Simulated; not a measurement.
Debugging energies of removing a hydrogen of C₂H₇GeN, SMILES C=[CH][GeH2][NH2] (the DFT code, driven from Python).

The script, `bde.py`:
```python
"""Cost of removing each kind of hydrogen from C2H7GeN, fragments frozen."""

import dft as az

ECUT = "def2-SVPD"
XC = "cam_b3lyp"


def energy_of(molecule, charge=0, unpaired=0):
    calc = molecule.calculation().basis(ECUT).functional(XC)
    if charge:
        calc = calc.charge(charge)
    if unpaired:
        calc = calc.spin("collinear", total=unpaired)
    return calc.run().report["free_energy_ev"]

GEOMETRY = """
C     1.88100   -0.48590    0.13650
C     1.04290    0.51570    0.39960
Ge   -0.68750    0.59380   -0.43590
N    -1.66580   -0.92650    0.01880
H     1.60310   -1.27620   -0.55380
H     2.85470   -0.51960    0.61410
H     1.33330    1.29910    1.09200
H    -1.43970    1.85760    0.05320
H    -0.51450    0.65520   -1.97480
H    -1.79400   -0.90210    1.05500
H    -2.61340   -0.81110   -0.40470
"""

def without(molecule, index):
    rest = az.Crystal.molecule()
    for i, site in enumerate(molecule.cartesian_sites):
        if i != index:
            rest = rest.atom(site.symbol, site.position_ang)
    return rest


def main() -> None:
    c2h7gen = az.Crystal.molecule()
    for line in GEOMETRY.strip().splitlines():
        symbol, *xyz = line.split()
        c2h7gen = c2h7gen.atom(symbol, [float(v) for v in xyz])

    whole = energy_of(c2h7gen, 0)
    hydrogen = energy_of(az.Crystal.molecule().atom("H", (0, 0, 0)), 0, 1)
    print(f"E(molecule) = {whole:.5f} eV, E(H) = {hydrogen:.5f} eV")
    for index in [5, 6, 8]:
        radical = energy_of(without(c2h7gen, index), 0, 1)
        print(f"H{index}: homolysis {(radical + hydrogen - whole):.3f} eV")
        anion = energy_of(without(c2h7gen, index), -1)
        print(f"H{index}: loss of a proton {(anion - whole):.3f} eV")


if __name__ == "__main__":
    main()
```

`python bde.py` gives:
```text
Traceback (most recent call last):
  File "bde.py", line 56, in <module>
    main()
    ~~~~^^
  File "bde.py", line 45, in main
    whole = energy_of(c2h7gen, 0)
  File "bde.py", line 10, in energy_of
    calc = molecule.calculation().basis(ECUT).functional(XC)
           ~~~~~~~~~~~~~~~~~~~~~~~~~~~~^^^^^^
  ...
dft.errors.InputError: .basis: cutoff (an energy: a number in eV, or e.g. 30 * az.Ry) is a number, got 'def2-SVPD'
```
(Library frames cut from the traceback.)

Why does it end like this?

The fault: the basis name must go under gaussian=. Mended:

```diff
--- before
+++ after
@@ -4,3 +4,3 @@
 
-ECUT = "def2-SVPD"
+BASIS_SET = "def2-SVPD"
 XC = "cam_b3lyp"
@@ -9,3 +9,3 @@
 def energy_of(molecule, charge=0, unpaired=0):
-    calc = molecule.calculation().basis(ECUT).functional(XC)
+    calc = molecule.calculation().basis(gaussian=BASIS_SET).functional(XC)
     if charge:
```

After the fix:

```console
$ python bde.py
E(molecule) = -60187.39018 eV, E(H) = -13.54842 eV
H5: homolysis 5.041 eV
H5: loss of a proton 17.740 eV
H6: homolysis 4.947 eV
H6: loss of a proton 17.605 eV
H8: homolysis 3.854 eV
H8: loss of a proton 16.600 eV
```

What to keep in mind:
- Total energies depend on the basis set; only differences at equal settings carry meaning.
- The geometry is a force-field or estimated start, not a minimum of this method, and the basis set is short of its limit. All parts are taken at fixed geometry, without zero-point energy.
- It ran for 64 s on 1 thread of Arm Neoverse V2, with other jobs on the host, peak memory 0.63 GiB.

(Lines on the test bed's own set-up are left out of the output.)
